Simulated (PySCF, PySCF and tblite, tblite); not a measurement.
# C₆H₆F₂N₂: telling isomers apart by computed NMR, part 3 of 3

PySCF and tblite. Atoms count from 0.

## 14. Shieldings, isomer B, conformer 1: OLYP/6-31G*

The job: settings as JSON, then the geometry in Å.

```
{"job": {"xc": "OLYP", "basis": "6-31G*", "grid": 3, "kind": "nmr", "pop": false}, "charge": 0, "multiplicity": 1}
C      2.832485     0.068256    -0.302179
C      1.342197     0.031785    -0.141951
C      0.737528    -0.044545     1.111952
N     -0.581030    -0.076199     1.249995
C     -1.304179    -0.031733     0.132088
C     -2.799243    -0.067987     0.306714
F     -3.312571    -1.130592    -0.355378
F     -3.351668     1.039324    -0.240774
C     -0.709586     0.043862    -1.119005
N      0.611302     0.075475    -1.253025
H      3.282301    -0.830357     0.122259
H      3.087647     0.130122    -1.358797
H      3.249501     0.931873     0.217650
H      1.329834    -0.080627     2.020885
H     -3.116117    -0.129135     1.357172
H     -1.305998     0.079421    -2.024219
```

The program printed:

```text
coarse grid: 14536 points
cycle   1  E = -541.2080257620  dE =  1.492e+00  |g| = 8.272e-01  |ddm| = 4.315e+00
cycle   2  E = -540.9636494990  dE =  2.444e-01  |g| = 1.452e+00  |ddm| = 1.954e+00
cycle   3  E = -541.3264484493  dE = -3.628e-01  |g| = 1.881e-01  |ddm| = 1.278e+00
cycle   4  E = -541.3328958682  dE = -6.447e-03  |g| = 1.039e-01  |ddm| = 2.987e-01
cycle   5  E = -541.3355230741  dE = -2.627e-03  |g| = 3.478e-02  |ddm| = 1.334e-01
cycle   6  E = -541.3358136539  dE = -2.906e-04  |g| = 9.259e-03  |ddm| = 4.069e-02
cycle   7  E = -541.3358294391  dE = -1.579e-05  |g| = 4.231e-03  |ddm| = 1.175e-02
cycle   8  E = -541.3358333180  dE = -3.879e-06  |g| = 1.253e-03  |ddm| = 4.697e-03
final grid: 199888 points
cycle   9  E = -541.2494419277  dE = -1.023e-04  |g| = 1.061e-02  |ddm| = 5.184e-02
cycle  10  E = -541.2494131289  dE =  2.880e-05  |g| = 1.477e-02  |ddm| = 2.859e-02
cycle  11  E = -541.2494616690  dE = -4.854e-05  |g| = 5.402e-03  |ddm| = 1.913e-02
cycle  12  E = -541.2494699493  dE = -8.280e-06  |g| = 5.993e-04  |ddm| = 6.096e-03
cycle  13  E = -541.2494700269  dE = -7.766e-08  |g| = 2.693e-04  |ddm| = 7.710e-04
cycle  14  E = -541.2494700425  dE = -1.561e-08  |g| = 6.798e-05  |ddm| = 2.773e-04
cycle  15  E = -541.2494700435  dE = -9.870e-10  |g| = 2.206e-05  |ddm| = 8.247e-05
converged SCF energy = -541.2494700435

GIAO shielding tensors (ppm)
atom      isotropic    diamagn.    paramagn.     s11        s22        s33       span
  0 C      167.664     252.736     -85.072    148.629    162.805    191.558     42.929
  1 C       48.524     251.789    -203.264    -31.704     21.248    156.029    187.733
  2 C       59.780     257.847    -198.067    -26.784     57.378    148.747    175.530
  3 N      -48.416     330.237    -378.653   -325.438   -114.945    295.136    620.574
  4 C       54.288     257.997    -203.709    -25.426     34.777    153.512    178.938
  5 C       75.432     242.886    -167.454     59.616     78.819     87.862     28.246
  6 F      300.195     470.916    -170.722    225.841    309.758    364.985    139.144
  7 F      300.083     470.921    -170.839    225.760    309.565    364.924    139.164
  8 C       59.682     258.088    -198.406    -27.662     50.175    156.534    184.197
  9 N      -57.128     328.980    -386.108   -338.918   -122.372    289.906    628.824
 10 H       29.730      29.841      -0.111     25.957     29.056     34.176      8.219
 11 H       29.990      29.512       0.478     26.161     29.243     34.565      8.404
 12 H       29.731      29.846      -0.115     25.949     29.068     34.176      8.227
 13 H       23.953      31.610      -7.657     20.133     22.983     28.744      8.611
 14 H       25.536      26.720      -1.184     23.708     23.897     29.001      5.292
 15 H       23.502      31.173      -7.671     19.877     21.738     28.890      9.013
```

Wall time 35 s (1 thread of Arm Neoverse V1, shared host).

In short: HOMO -5.54 eV, LUMO -2.05 eV; dipole 2.27 D.

## 15. The ensemble, isomer B: properties at OLYP/6-31G*

The job: settings as JSON, then the geometry in Å.

```
{"job": {"study": "conf", "smiles": "Cc1cnc(C(F)F)cn1", "search": {"seed": 9514, "n_embed": 60, "ff_keep": 14, "window": 2.5, "nmax": 4, "temps": [250, 298.15, 350], "t_ref": 298.15, "order": 0.002}, "level": {"nmr": {"xc": "OLYP", "basis": "6-31G*", "grid": 3}, "alter": {"geometry": "GFN1-xTB"}, "change": "OLYP/6-31G*; grid level 3; GFN1-xTB geometries"}, "kind": "conf"}, "charge": 0, "multiplicity": 1}
C      2.832485     0.068256    -0.302179
C      1.342197     0.031785    -0.141951
C      0.737528    -0.044545     1.111952
N     -0.581030    -0.076199     1.249995
C     -1.304179    -0.031733     0.132088
C     -2.799243    -0.067987     0.306714
F     -3.312571    -1.130592    -0.355378
F     -3.351668     1.039324    -0.240774
C     -0.709586     0.043862    -1.119005
N      0.611302     0.075475    -1.253025
H      3.282301    -0.830357     0.122259
H      3.087647     0.130122    -1.358797
H      3.249501     0.931873     0.217650
H      1.329834    -0.080627     2.020885
H     -3.116117    -0.129135     1.357172
H     -1.305998     0.079421    -2.024219
```

The program printed:

```text
conformer  sym    E(xTB)   E(DFT)   G(298.15 K)  weight  dipole/D
    1     Cs      0.000    0.000    0.000   1.0000    2.273

mean shielding (ppm) by class
class atoms           250 K   298.15 K      350 K
  0 C  0            167.664    167.664    167.664
  1 C  1             48.524     48.524     48.524
  2 C  2              59.78      59.78      59.78
  3 N  3            -48.416    -48.416    -48.416
  4 C  4             54.288     54.288     54.288
  5 C  5             75.432     75.432     75.432
  6 F  6,7          300.139    300.139    300.139
  7 C  8             59.682     59.682     59.682
  8 N  9            -57.128    -57.128    -57.128
  9 H  10,11,12      29.817     29.817     29.817
 10 H  13            23.953     23.953     23.953
 11 H  14            25.535     25.535     25.535
 12 H  15            23.502     23.502     23.502
```

Wall time 35 s (1 thread of Arm Neoverse V1, shared host). This counts the runs that the step sums up.

Against the first level, at 298 K (shieldings, ppm; largest changes first):

```
 atoms  wB97X-D/pcSseg-1 in methanol  OLYP/6-31G*  change
    N3                         -97.3        -48.4   +48.9
    N9                        -101.4        -57.1   +44.2
    C1                          21.2         48.5   +27.3
    C8                          35.4         59.7   +24.3
    C2                          35.7         59.8   +24.1
    C4                          33.6         54.3   +20.7
    C5                          62.7         75.4   +12.7
    C0                         161.9        167.7    +5.8
F6, F7                         304.5        300.1    -4.3
   H13                         22.80        23.95   +1.15
```

Weights: from B3LYP/def2-SVP in methanol energies 1: 100 %; from OLYP/6-31G* energies 1: 100 % (with a dispersion term where the level has one and the same thermal terms, so they don't follow from the SCF energies alone). Times: 50 s and 35 s.

## 16. The test of assignment

The job: settings as JSON, then the geometry in Å.

```
{"job": {"study": "set", "relation": "regioisomers", "members": [{"smiles": "[CH3:1][c:2]1[cH:3][n:4][cH:5][c:6]([CH:7]([F:8])[F:9])[n:10]1"}, {"smiles": "[CH3:1][c:2]1[cH:3][n:4][c:5]([CH:6]([F:7])[F:8])[cH:9][n:10]1"}, {"smiles": "[CH3:1][c:2]1[n:3][cH:4][cH:5][n:6][c:7]1[CH:8]([F:9])[F:10]"}], "charge": 0, "search": {"seed": 9514, "n_embed": 60, "ff_keep": 14, "window": 2.5, "nmax": 4, "temps": [250, 298.15, 350], "t_ref": 298.15, "order": 0.002}, "level": {"nmr": {"xc": "wB97X-D", "basis": "pcSseg-1", "solvent": "methanol"}, "sp": {"xc": "B3LYP", "basis": "def2-SVP", "solvent": "methanol"}}, "dp4": {"C": [2.0, 10], "H": [0.2, 10]}, "second_levels": [{"nmr": {"xc": "OLYP", "basis": "6-31G*", "grid": 3}, "wide": true, "alter": {"geometry": "GFN1-xTB"}, "change": "OLYP/6-31G*; grid level 3; GFN1-xTB geometries"}], "kind": "set"}, "charge": 0, "multiplicity": 1}
C     -2.347093    -0.740304     0.753959
C     -1.153183    -0.071681     0.162230
C     -1.253580     1.070116    -0.641389
N     -0.195061     1.659090    -1.162530
C      0.991785     1.131067    -0.900726
C      1.103446    -0.002253    -0.105023
C      2.437976    -0.627135     0.210046
F      3.254077     0.263288     0.828209
F      3.080281    -0.992673    -0.927890
N      0.038429    -0.595077     0.419894
H     -3.026185    -1.061897    -0.033707
H     -2.032127    -1.602437     1.334184
H     -2.884740    -0.046842     1.398254
H     -2.211135     1.518719    -0.869026
H      1.853516     1.619738    -1.331329
H      2.335997    -1.512777     0.853434
```

The program printed:

```text
isomer  G rel   conformers  SMILES
A     0.033      1   Cc1cncc(C(F)F)n1
B     0.000      1   Cc1cnc(C(F)F)cn1
C     0.085      1   Cc1nccnc1C(F)F

signals of isomer B at the second level: probabilities [0.05366, 0.07114, 0.8752]
```

The 3 candidates (regioisomers), with energies and dipoles from their ensembles above, at 298 K; shieldings at wB97X-D/pcSseg-1 in methanol:

```
isomer            SMILES  conformers    ΔE    ΔG  μ rms (D)
     A  Cc1cncc(C(F)F)n1           1  0.63  0.03       3.42
     B  Cc1cnc(C(F)F)cn1           1  0.50  0.00       3.37
     C    Cc1nccnc1C(F)F           1  0.00  0.09       1.97
```

Energies in kcal/mol.

The signals of isomer B, computed at a second level (OLYP/6-31G* on GFN1-xTB geometries), stand in for a spectrum. The test takes 6 C values, 6 H values (hydrogens on carbon alone). Each candidate's shieldings are matched to them as sorted lists by a straight-line fit, or by a shift alone where signals are few or close (slope 1; a small slope inflates the errors), and the errors are weighed by Student-t tails (C: width 2.0 ppm, H: width 0.2 ppm).

```
candidate  C slope  C mean error  C largest  H slope  H mean error  H largest  P(C)  P(H)  P(all)
        A     1.16           2.1        5.6     1.03          0.07       0.19   8.6  14.4     5.4
        B     1.16           2.6        5.8     1.02          0.02       0.06   2.6  62.7     7.1
        C     1.17           1.7        3.9     0.95          0.06       0.14  88.7  22.9    87.5
```

Errors in ppm, probabilities in per cent.

## 17. Outcome

This closing draws on all 3 parts.

| quantity | value |
| --- | --- |
| conformers, isomer A | 1; the first in weight is no. 1 (Cs), 100 % at 298 K |
| root-mean-square dipole, isomer A | 3.42 D |
| averaged ¹³C shifts, isomer A (wB97X-D/pcSseg-1 in methanol) | 163.1, 156.8, 156.1, 149.5, 125.4, 25.6 ppm |
| averaged ¹H shifts, isomer A (wB97X-D/pcSseg-1 in methanol) | 9.35, 9.18, 7.25, 2.93 ppm |
| conformers, isomer B | 1; the first in weight is no. 1 (Cs), 100 % at 298 K |
| root-mean-square dipole, isomer B | 3.37 D |
| averaged ¹³C shifts, isomer B (wB97X-D/pcSseg-1 in methanol) | 166.8, 154.4, 152.6, 152.3, 125.3, 26.1 ppm |
| averaged ¹H shifts, isomer B (wB97X-D/pcSseg-1 in methanol) | 9.41, 9.00, 7.27, 2.96 ppm |
| conformers, isomer C | 1; the first in weight is no. 1 (Cs), 100 % at 298 K |
| root-mean-square dipole, isomer C | 1.97 D |
| averaged ¹³C shifts, isomer C (wB97X-D/pcSseg-1 in methanol) | 164.2, 155.6, 154.2, 149.7, 127.2, 25.0 ppm |
| averaged ¹H shifts, isomer C (wB97X-D/pcSseg-1 in methanol) | 9.07, 8.87, 7.33, 3.18 ppm |
| lowest in free energy | A, B, C, within 0.5 kcal/mol of one another |
| signals of B (OLYP/6-31G* on GFN1-xTB geometries) | best fit C, 88 % |

In words: The search found one conformer for isomer A in the window, so the averages are its own values. The search found one conformer for isomer B in the window, so the averages are its own values. The search found one conformer for isomer C in the window, so the averages are its own values. Going from wB97X-D/pcSseg-1 in methanol to OLYP/6-31G* moves N3 of isomer B most, by 48.9 ppm of raw shielding (the geometries differ too). The test prefers C (88 %) although the signals are those of B. The stand-in spectrum is computed, so it shares conformers and some errors with the candidates; a measured one would test harder.
